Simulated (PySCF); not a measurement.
**Ac(amd)3: other spin states and a change of charge**

Aim: at the relaxed geometry of Ac(amd)3, try other spin states and a change of charge. The species was built from a template and needn't be a known compound.

Computed with PySCF 2.14.0. Level: BP86, Ac Stuttgart RSC 1997 with ECP60, N def2-SVP, C def2-SVP, H def2-SVP; scalar-relativistic core potentials, no spin–orbit coupling.

2 further runs of the same task are left out: 1 for a known fault of the program, 1 that didn't finish.

**1. Starting geometry**

19 atoms, charge 0, spin multiplicity 1.

Bond lengths: Ac1–N2 2.618 Å, Ac1–N3 2.618 Å, Ac1–C4 3.024 Å, Ac1–N8 2.618 Å, Ac1–N9 2.618 Å, Ac1–C10 3.024 Å, Ac1–N14 2.618 Å, Ac1–N15 2.618 Å, Ac1–C16 3.024 Å, N2–C4 1.336 Å, N2–H6 1.024 Å, N3–C4 1.336 Å, N3–H7 1.024 Å, C4–H5 1.120 Å, N8–C10 1.336 Å, N8–H12 1.024 Å, N9–C10 1.336 Å, N9–H13 1.024 Å and more. Angles: N2–Ac1–N3 52.3°, N2–Ac1–C4 26.2°, N2–Ac1–N8 102.7°, N2–Ac1–N9 116.5°, N2–Ac1–C10 111.8°, N2–Ac1–N14 102.7°, N2–Ac1–N15 136.4°, N2–Ac1–C16 121.7°, N3–Ac1–C4 26.2°, N3–Ac1–N8 136.4°, N3–Ac1–N9 102.7°, N3–Ac1–C10 121.7°, N3–Ac1–N14 116.5°, N3–Ac1–N15 102.7°, N3–Ac1–C16 111.8°, C4–Ac1–N8 121.7°, C4–Ac1–N9 111.8°, C4–Ac1–C10 120.0° and more.

Geometry (Å):

| atom | x (Å) | y (Å) | z (Å) |
| --- | --- | --- | --- |
| Ac1 | 0.0000 | 0.0000 | 0.0000 |
| N2 | 2.3497 | 0.2333 | 1.1299 |
| N3 | 2.3497 | -0.2333 | -1.1299 |
| C4 | 3.0244 | 0.0000 | 0.0000 |
| H5 | 4.1443 | 0.0000 | 0.0000 |
| H6 | 2.9561 | 0.4012 | 1.9379 |
| H7 | 2.9560 | -0.4013 | -1.9379 |
| N8 | -1.3769 | 1.9183 | 1.1299 |
| N9 | -0.9728 | 2.1516 | -1.1299 |
| C10 | -1.5122 | 2.6192 | 0.0000 |
| H11 | -2.0721 | 3.5890 | 0.0000 |
| H12 | -1.8255 | 2.3594 | 1.9379 |
| H13 | -1.1305 | 2.7607 | -1.9379 |
| N14 | -0.9729 | -2.1516 | 1.1299 |
| N15 | -1.3769 | -1.9183 | -1.1299 |
| C16 | -1.5122 | -2.6192 | 0.0000 |
| H17 | -2.0722 | -3.5890 | 0.0000 |
| H18 | -1.1305 | -2.7606 | 1.9379 |
| H19 | -1.8256 | -2.3594 | -1.9379 |

Formal oxidation states: Ac +3. Ligands: amd is formamidinate. An earlier session relaxed this geometry at BP86, Ac Stuttgart RSC 1997 with ECP60, N def2-SVP, C def2-SVP, H def2-SVP (singlet, point group D3).

Its energy there is -823.926365 Eh.

**2. Multiplicity 3 at the relaxed geometry**

The input, run.py (the lines that set the calculation):

```python
mol = gto.M(atom='''
Ac     0.00000     0.00000     0.00000
N      2.34975     0.23327     1.12989
N      2.34975    -0.23331    -1.12989
C      3.02439    -0.00002     0.00000
H      4.14426    -0.00003     0.00000
H      2.95606     0.40125     1.93787
H      2.95605    -0.40129    -1.93787
N     -1.37689     1.91831     1.12989
N     -0.97282     2.15159    -1.12989
C     -1.51217     2.61921     0.00000
H     -2.07210     3.58905     0.00000
H     -1.82552     2.35940     1.93787
H     -1.13049     2.76066    -1.93787
N     -0.97286    -2.15158     1.12989
N     -1.37693    -1.91828    -1.12989
C     -1.51222    -2.61918     0.00000
H     -2.07216    -3.58902     0.00000
H     -1.13054    -2.76064     1.93787
H     -1.82556    -2.35937    -1.93787''',
    basis={'Ac': 'Stuttgart RSC 1997', 'N': 'def2-SVP', 'C': 'def2-SVP', 'H': 'def2-SVP'},
    ecp={'Ac': 'Stuttgart RSC 1997'},
    charge=0, spin=2)
mf = dft.UKS(mol, xc='B88,P86')
mf.grids.atom_grid = (50, 194)  # f atoms: unpruned, at least (60, 302)
mf = mf.density_fit()  # fitting sets: Ac AutoAux, N def2-universal-JKFIT, C def2-universal-JKFIT, H def2-universal-JKFIT
mf.conv_tol = 1e-08; mf.max_cycle = 55
mf.kernel(dm0)  # dm0: free metal ions and neutral atoms
```

Launch:

```bash
OMP_NUM_THREADS=4 python run.py
```

Log:

```text
init E= -833.877770818497
  HOMO = -0.264924795806  LUMO = -0.253802351799  gap/eV = 0.30266
cycle= 1 E= -811.914027512723  delta_E=   22  |g|= 5.43  |ddm|= 10.9
cycle= 2 E= -710.310313521688  delta_E=  102  |g|= 9.29  |ddm|= 19.6
cycle= 3 E= -821.498438543745  delta_E= -111  |g|= 2.69  |ddm|= 58.2
cycle= 4 E= -819.692271658024  delta_E= 1.81  |g|= 2.39  |ddm|=   55
  HOMO = -0.147868219822  LUMO = -0.143790722311  gap/eV = 0.11095
cycle= 5 E= -813.875540914256  delta_E= 5.82  |g|= 3.33  |ddm|= 6.46
cycle= 6 E= -822.885729865182  delta_E= -9.01  |g|= 1.27  |ddm|= 3.88
cycle= 7 E= -823.288740955585  delta_E= -0.403  |g|= 0.802  |ddm|= 2.67
cycle= 8 E= -823.585568878688  delta_E= -0.297  |g|= 0.385  |ddm|= 0.638
cycle= 9 E= -823.448313418606  delta_E= 0.137  |g|= 0.561  |ddm|= 1.86
cycle= 10 E= -823.463888466049  delta_E= -0.0156  |g|= 0.558  |ddm|= 0.935
cycle= 11 E= -823.59472573353  delta_E= -0.131  |g|= 0.399  |ddm|= 0.884
cycle= 12 E= -823.741028611899  delta_E= -0.146  |g|= 0.184  |ddm|= 0.573
cycle= 13 E= -823.562733876285  delta_E= 0.178  |g|= 0.439  |ddm|= 0.667
cycle= 14 E= -823.592514065934  delta_E= -0.0298  |g|= 0.408  |ddm|= 0.118
cycle= 15 E= -823.594414477475  delta_E= -0.0019  |g|= 0.406  |ddm|= 0.0423
cycle= 16 E= -823.592255800232  delta_E= 0.00216  |g|= 0.408  |ddm|= 0.0259
cycle= 17 E= -823.576903015341  delta_E= 0.0154  |g|= 0.423  |ddm|= 0.0741
cycle= 18 E= -823.712225868673  delta_E= -0.135  |g|= 0.257  |ddm|= 0.826
cycle= 19 E= -823.548994059161  delta_E= 0.163  |g|= 0.449  |ddm|= 1.46
cycle= 20 E= -823.761094876127  delta_E= -0.212  |g|= 0.122  |ddm|= 1.51
cycle= 21 E= -823.760523384825  delta_E= 0.000571  |g|= 0.124  |ddm|= 0.204
cycle= 22 E= -823.756315959408  delta_E= 0.00421  |g|= 0.14  |ddm|= 0.144
cycle= 23 E= -823.755023486822  delta_E= 0.00129  |g|= 0.145  |ddm|= 0.045
cycle= 24 E= -823.753440056538  delta_E= 0.00158  |g|= 0.154  |ddm|= 0.0547
cycle= 25 E= -823.748982919876  delta_E= 0.00446  |g|= 0.169  |ddm|= 0.0537
cycle= 26 E= -823.760381352099  delta_E= -0.0114  |g|= 0.132  |ddm|= 0.151
cycle= 27 E= -823.77017415259  delta_E= -0.00979  |g|= 0.0731  |ddm|= 0.255
cycle= 28 E= -823.765490914223  delta_E= 0.00468  |g|= 0.0973  |ddm|= 0.188
cycle= 29 E= -823.769360714697  delta_E= -0.00387  |g|= 0.0742  |ddm|= 0.086
cycle= 30 E= -823.774724502961  delta_E= -0.00536  |g|= 0.00822  |ddm|= 0.18
cycle= 31 E= -823.774554132198  delta_E= 0.00017  |g|= 0.017  |ddm|= 0.0338
cycle= 32 E= -823.774579986267  delta_E= -2.59e-05  |g|= 0.0152  |ddm|= 0.0129
cycle= 33 E= -823.774691245993  delta_E= -0.000111  |g|= 0.0104  |ddm|= 0.0158
cycle= 34 E= -823.774774279129  delta_E= -8.3e-05  |g|= 0.00295  |ddm|= 0.0264
cycle= 35 E= -823.774779136206  delta_E= -4.86e-06  |g|= 0.00125  |ddm|= 0.0119
cycle= 36 E= -823.77477911837  delta_E= 1.78e-08  |g|= 0.00154  |ddm|= 0.00583
cycle= 37 E= -823.774780580978  delta_E= -1.46e-06  |g|= 0.000662  |ddm|= 0.00437
cycle= 38 E= -823.774780934459  delta_E= -3.53e-07  |g|= 0.000252  |ddm|= 0.00121
cycle= 39 E= -823.774780970639  delta_E= -3.62e-08  |g|= 0.000157  |ddm|= 0.000758
cycle= 40 E= -823.77478098787  delta_E= -1.72e-08  |g|= 6.64e-05  |ddm|= 0.000595
cycle= 41 E= -823.7747809913  delta_E= -3.43e-09  |g|= 3.72e-05  |ddm|= 0.000279
Extra cycle  E= -823.774780912661  delta_E= 7.86e-08  |g|= 0.0003  |ddm|= 0.000902
converged SCF energy = -823.774780912661  <S^2> = 2.003669  2S+1 = 3.002445
```

Wall time 1.8 min (4 threads of Intel Xeon at 2.80GHz (Skylake/Cascade Lake), shared host).

It gives: E = -823.774781 Eh (+4.125 eV from the relaxed state), HOMO -0.92 eV, LUMO -4.81 eV (over both spins), ⟨S²⟩ = 2.004, Mulliken charge on Ac1 +0.65 e. An empty level of one spin lies below a filled level of the other.

**3. One electron removed, multiplicity 2**

run.py (the lines that set the calculation), as its differences from that of step 2:

```diff
@@ -22,3 +22,3 @@
     ecp={'Ac': 'Stuttgart RSC 1997'},
-    charge=0, spin=2)
+    charge=1, spin=1)
 mf = dft.UKS(mol, xc='B88,P86')
@@ -27,2 +27,2 @@
 mf.conv_tol = 1e-08; mf.max_cycle = 55
-mf.kernel(dm0)  # dm0: free metal ions and neutral atoms
+mf.kernel(dm0)  # dm0: the density of the relaxed state
```

Launch:

```bash
OMP_NUM_THREADS=4 python run.py
```

Log:

```text
init E= -823.927857234445
  HOMO = -0.180393347432  LUMO = -0.177404957749  gap/eV = 0.08132
cycle= 1 E= -823.643249311151  delta_E= 0.285  |g|= 0.197  |ddm|= 0.666
  HOMO = -0.392797099514  LUMO = -0.387953890507  gap/eV = 0.13179
cycle= 2 E= -823.608142282758  delta_E= 0.0351  |g|= 0.358  |ddm|= 0.638
  HOMO = -0.353146122721  LUMO = -0.347516142967  gap/eV = 0.15320
cycle= 3 E= -823.650093839529  delta_E= -0.042  |g|= 0.139  |ddm|= 0.409
  HOMO = -0.348167991755  LUMO = -0.343697286031  gap/eV = 0.12165
cycle= 4 E= -823.641129007418  delta_E= 0.00896  |g|= 0.171  |ddm|= 0.601
  HOMO = -0.34897736706  LUMO = -0.343203151489  gap/eV = 0.15712
cycle= 5 E= -823.666574807519  delta_E= -0.0254  |g|= 0.0152  |ddm|= 0.377
  HOMO = -0.346428282214  LUMO = -0.340801965334  gap/eV = 0.15310
cycle= 6 E= -823.665664426019  delta_E= 0.00091  |g|= 0.0341  |ddm|= 0.0884
  HOMO = -0.346160949645  LUMO = -0.340669363829  gap/eV = 0.14943
cycle= 7 E= -823.664193181834  delta_E= 0.00147  |g|= 0.0533  |ddm|= 0.13
  HOMO = -0.346508490005  LUMO = -0.340722899538  gap/eV = 0.15743
cycle= 8 E= -823.666591696323  delta_E= -0.0024  |g|= 0.0131  |ddm|= 0.131
  HOMO = -0.346603238847  LUMO = -0.340746526725  gap/eV = 0.15937
cycle= 9 E= -823.666724779148  delta_E= -0.000133  |g|= 0.00423  |ddm|= 0.0266
  HOMO = -0.346626327626  LUMO = -0.340738205152  gap/eV = 0.16022
cycle= 10 E= -823.666740158189  delta_E= -1.54e-05  |g|= 0.001  |ddm|= 0.00939
  HOMO = -0.346600965874  LUMO = -0.340728868946  gap/eV = 0.15979
...
cycle= 2 E= -823.665698050002  delta_E= 0.000787  |g|= 0.0458  |ddm|= 0.0682
  HOMO = -0.34637288803  LUMO = -0.241149574288  gap/eV = 2.86327
cycle= 3 E= -823.666381223867  delta_E= -0.000683  |g|= 0.0218  |ddm|= 0.0254
  HOMO = -0.346495868169  LUMO = -0.241098911343  gap/eV = 2.86800
cycle= 4 E= -823.666624686372  delta_E= -0.000243  |g|= 0.0108  |ddm|= 0.0155
  HOMO = -0.346020529116  LUMO = -0.24086869957  gap/eV = 2.86133
cycle= 5 E= -823.666715667839  delta_E= -9.1e-05  |g|= 0.00345  |ddm|= 0.0113
  HOMO = -0.34609896165  LUMO = -0.240768374271  gap/eV = 2.86619
cycle= 6 E= -823.666735128869  delta_E= -1.95e-05  |g|= 0.00143  |ddm|= 0.00762
  HOMO = -0.346289463782  LUMO = -0.240756757574  gap/eV = 2.87169
cycle= 7 E= -823.66673806576  delta_E= -2.94e-06  |g|= 0.00184  |ddm|= 0.00507
  HOMO = -0.346525342445  LUMO = -0.240720939339  gap/eV = 2.87908
cycle= 8 E= -823.666740430832  delta_E= -2.37e-06  |g|= 0.000656  |ddm|= 0.00311
  HOMO = -0.346587757869  LUMO = -0.2407369717  gap/eV = 2.88035
cycle= 9 E= -823.666740614252  delta_E= -1.83e-07  |g|= 0.000307  |ddm|= 0.00128
  HOMO = -0.346602777724  LUMO = -0.240724643938  gap/eV = 2.88109
cycle= 10 E= -823.66674069943  delta_E= -8.52e-08  |g|= 9.45e-05  |ddm|= 0.000567
  HOMO = -0.346612504483  LUMO = -0.24072221146  gap/eV = 2.88142
cycle= 11 E= -823.666740708992  delta_E= -9.56e-09  |g|= 8.42e-05  |ddm|= 0.000279
  HOMO = -0.346594185272  LUMO = -0.34072544  gap/eV = 0.15970
Extra cycle  E= -823.666733562873  delta_E= 7.15e-06  |g|= 0.00286  |ddm|= 0.00591
SCF not converged.
```

Wall time 3 min (4 threads of Intel Xeon at 2.80GHz (Skylake/Cascade Lake), shared host).

The SCF didn't converge.

**4. Results**

| state | energy from the relaxed state (eV) | ⟨S²⟩ | time |
| --- | --- | --- | --- |
| charge 0, singlet, vacuum (relaxed) | 0 | 0.00 |  |
| charge 0, triplet, vacuum | 4.12 | 2.00 | 1.8 min |

The triplet lies 4.12 eV above at this geometry. These are double-zeta-type bases without diffuse functions. Spin–orbit coupling is left out.
